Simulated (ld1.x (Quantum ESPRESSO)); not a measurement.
# Ag: generating and testing an ultrasoft potential

Aim: build the potential from the settings below, then test how well it stands in for the atom: other configurations, scattering, ghost states and the plane-wave cutoff that it needs.

Program: ld1.x (Quantum ESPRESSO) 7.5. Reference atom: PBE, scalar-relativistic, spherical and spin-unpolarised. All values are calculated.

## 1. The design

Typed settings, in words:

```
element                 : silver (Ag, Z = 47)
type                    : ultrasoft
frozen core             : [Kr]
valence charge          : 11
reference configuration : 4d10 5s0.5 5p0 (charge +0.5)
partial waves           : 5s (bound): rcut 1.95, rcutus 2.50 bohr; 5s channel at 1.7 Ry: rcut 1.95, rcutus 2.50 bohr; 5p (bound, empty): rcut 2.40, rcutus 3.05 bohr; 5p channel at 0.8 Ry: rcut 2.40, rcutus 3.05 bohr; 4d (bound): rcut 1.20, rcutus 1.25 bohr; 4d channel at 3.15 Ry: rcut 1.20, rcutus 1.25 bohr
local potential         : all-electron potential smoothed inside 1.00 bohr (lloc = -1)
core correction         : Bessel-smoothed model core inside 0.75 bohr
augmentation charge     : PSQ, radius 1.20 bohr
```

An earlier all-electron run gives the scale for the radii.

All-electron outer shells of the reference configuration (PBE, scalar-relativistic, ld1.x):

```
shell  level (eV)  outermost node (bohr)  outermost maximum (bohr)
   4s      -98.98                   0.44                      0.82
   4p      -62.51                   0.44                      0.88
   4d      -11.37                   0.43                      1.04
   5s       -7.71                   1.11                      2.43
   5p       -3.34                   1.25                      3.36
```

## 2. The generation run

File Ag.in:

```
 &input
   title='Ag', zed=47., rel=1, dft='PBE', iswitch=3,
   config='[Kr] 4d10 5s0.5 5p0',
   nld=3, rlderiv=3.30, eminld=-3.0, emaxld=5.0, deld=0.02
 /
 &inputp
   pseudotype=3, tm=.true., lloc=-1, rcloc=1.00,
   nlcc=.true., new_core_ps=.true., rcore=0.75,
   which_augfun='PSQ', rmatch_augfun=1.20,
   file_pseudopw='Ag.UPF', file_wfcaegen='ae.wfc', file_wfcncgen='nc.wfc', file_beta='beta', file_chi='chi', file_wfcusgen='us.wfc'
 /
6
5S  1  0   0.50   0.00  1.95  2.50  0.0
5S  1  0   0.00   1.70  1.95  2.50  0.0
5P  2  1   0.00   0.00  2.40  3.05  0.0
5P  2  1   0.00   0.80  2.40  3.05  0.0
4D  3  2  10.00   0.00  1.20  1.25  0.0
4D  3  2   0.00   3.15  1.20  1.25  0.0
 &test
   configts(1)='4d10 5s0.5 5p0'
 /
```

The run is started by

```
$ ld1.x < Ag.in > Ag.out
```

The output, Ag.out (without the banner and most projector matrices):

```text
     Program LD1 v.7.5
     --------------------------- All-electron run ----------------------------

     Ag
     scalar relativistic calculation

     atomic number is 47.00
     dft =PBE   lsd =0 sic =0 latt =0  beta=0.20 tr2=1.0E-14
     Exchange-correlation= PBE
                           (   1   4   3   4   0   0   0)
     mesh =1237 r(mesh) =  99.46963 a.u. xmin = -7.00 dx = 0.01250
     1 Ry =  13.60569312 eV, c = 137.03599908

     n l     nl                  e(Ry)          e(Ha)          e(eV)
     1 0     1S 1( 2.00)     -1862.0410      -931.0205    -25334.3579
     2 0     2S 1( 2.00)      -274.3991      -137.1996     -3733.3901
     2 1     2P 1( 6.00)      -246.1527      -123.0764     -3349.0785
     3 0     3S 1( 2.00)       -50.5373       -25.2687      -687.5955
     3 1     3P 1( 6.00)       -41.2600       -20.6300      -561.3712
     4 0     4S 1( 2.00)        -7.2749        -3.6374       -98.9796
     4 1     4P 1( 6.00)        -4.5945        -2.2973       -62.5114
     3 2     3D 1(10.00)       -26.6323       -13.3162      -362.3514
     4 2     4D 1(10.00)        -0.8355        -0.4178       -11.3676
     5 0     5S 1( 0.50)        -0.5670        -0.2835        -7.7151
     5 1     5P 1( 0.00)        -0.2458        -0.1229        -3.3446

     final scf error:  2.5E-15 reached in  30 iterations

     Etot =  -10631.853820 Ry,   -5315.926910 Ha, -144653.740399 eV

     Ekin =   11045.455165 Ry,    5522.727582 Ha,  150281.073373 eV
     Encl =  -25686.357857 Ry,  -12843.178928 Ha, -349480.702443 eV
     Eh   =    4307.060064 Ry,    2153.530032 Ha,   58600.537491 eV
     Exc  =    -298.011192 Ry,    -149.005596 Ha,   -4054.648820 eV

     normalization and overlap integrals

     s(1S/1S) =  1.000000  <r> =   0.0311  <r2> =    0.0013  r(max) =   0.0202
     s(2S/2S) =  1.000000  <r> =   0.1349  <r2> =    0.0215  r(max) =   0.1136
     s(2P/2P) =  1.000000  <r> =   0.1177  <r2> =    0.0169  r(max) =   0.0907
     s(3S/3S) =  1.000000  <r> =   0.3685  <r2> =    0.1554  r(max) =   0.3328
     s(3P/3P) =  1.000000  <r> =   0.3676  <r2> =    0.1569  r(max) =   0.3246
     s(4S/4S) =  1.000000  <r> =   0.9123  <r2> =    0.9437  r(max) =   0.8186
     s(4P/4P) =  1.000000  <r> =   1.0014  <r2> =    1.1507  r(max) =   0.8824
     s(3D/3D) =  1.000000  <r> =   0.3458  <r2> =    0.1425  r(max) =   0.2725
     s(4D/4D) =  1.000000  <r> =   1.4029  <r2> =    2.4327  r(max) =   1.0381
     s(5S/5S) =  1.000000  <r> =   2.9779  <r2> =   10.2170  r(max) =   2.4287
     s(5P/5P) =  1.000000  <r> =   4.2286  <r2> =   20.9124  r(max) =   3.3614

     ------------------------ End of All-electron run ------------------------

     --------------------- Generating US pseudopotential ---------------------

      Generating local potential from pseudized AE potential:
      Matching radius rcloc =   1.0000

      Local pseudo, rcloc= 1.000 Estimated cut-off energy=    25.01 Ry

      Computing core charge for nlcc:

       r > 0.75 : true rho core
      Core charge pseudized with two Bessel functions
      Integrated core pseudo-charge :  12.79
      Wfc-us  5S rcutus= 2.521  Estimated cut-off energy=     7.07 Ry
      Wfc-us  5S rcutus= 2.521  Estimated cut-off energy=    12.18 Ry
      Wfc-us  5P rcutus= 3.080  Estimated cut-off energy=     7.79 Ry
      Wfc-us  5P rcutus= 3.080  Estimated cut-off energy=    10.27 Ry
      Wfc-us  4D rcutus= 1.252  Estimated cut-off energy=    72.21 Ry
      Wfc-us  4D rcutus= 1.252  Estimated cut-off energy=    88.70 Ry

     Q pseudized with Bessel functions
     Expected ecutrho=     303.6711 due to l1=  2   l2=  2

     ------------------- End of pseudopotential generation -------------------

     [... the all-electron block is printed once more ...]


     Computing logarithmic derivative in   3.29901
     Computing logarithmic derivative in   3.29901
     Computing the partial wave expansion
     R is outside the sphere for l=    0 j= 0.00
     R is outside the sphere for l=    0 j= 0.00
     R is outside the sphere for l=    1 j= 0.00
     R is outside the sphere for l=    1 j= 0.00
     R is outside the sphere for l=    2 j= 0.00
     R is outside the sphere for l=    2 j= 0.00

     ---------------------- Testing the pseudopotential ----------------------

     Ag
     scalar relativistic calculation

     atomic number is 47.00   valence charge is 11.00
     dft =PBE   lsd =0 sic =0 latt =0  beta=0.20 tr2=1.0E-14
     mesh =1237 r(mesh) =  99.46963 xmin = -7.00 dx = 0.01250

     n l     nl             e AE (Ry)        e PS (Ry)    De AE-PS (Ry)
     3 2     4D   1(10.00)       -0.83550       -0.83551        0.00001
     1 0     5S   1( 0.50)       -0.56705       -0.56705        0.00000
     2 1     5P   1( 0.00)       -0.24582       -0.24582        0.00000

     eps = 1.2E-16  iter =  4

     Etot =  -10631.853820 Ry,   -5315.926910 Ha, -144653.740399 eV
     Etotps =  -102.042327 Ry,     -51.021164 Ha,   -1388.356591 eV

     Ekin =      67.743206 Ry,      33.871603 Ha,     921.693274 eV
     Encl =    -216.808705 Ry,    -108.404353 Ha,   -2949.832711 eV
     Ehrt =      69.392427 Ry,      34.696213 Ha,     944.132061 eV
     Ecxc =     -43.038048 Ry,     -21.519024 Ha,    -585.562469 eV
     (Ecc =     -25.735679 Ry,     -12.867840 Ha,    -350.151754 eV)
     Epseu=      20.668793 Ry,      10.334396 Ha,     281.213254 eV

     ---------------------- End of pseudopotential test ----------------------
```

Wall time 2.6 s (1 thread of Neoverse-V1, shared host). (Generation and the later configuration tests together.)

Partial waves on a coarse radial grid (AE all-electron, PS pseudo):

```tsv
r (bohr)	4d AE	4d PS
0.152	-0.3719	0.0165
0.305	-0.3502	0.1175
0.458	0.0833	0.3240
0.610	0.4941	0.5760
0.762	0.7554	0.7846
0.915	0.8756	0.8921
1.068	0.8976	0.9032
1.220	0.8639	0.8640
1.372	0.8027	0.8027
1.525	0.7301	0.7301
1.678	0.6559	0.6559
1.830	0.5851	0.5851
1.982	0.5194	0.5194
2.135	0.4593	0.4593
2.288	0.4053	0.4053
2.440	0.3575	0.3575
2.592	0.3150	0.3150
2.745	0.2771	0.2771
2.898	0.2437	0.2437
3.050	0.2145	0.2145
3.202	0.1887	0.1887
3.355	0.1658	0.1658
3.508	0.1458	0.1458
3.660	0.1282	0.1282
3.812	0.1127	0.1127
3.965	0.0991	0.0991
```

(Continued in part 2 of 2.)
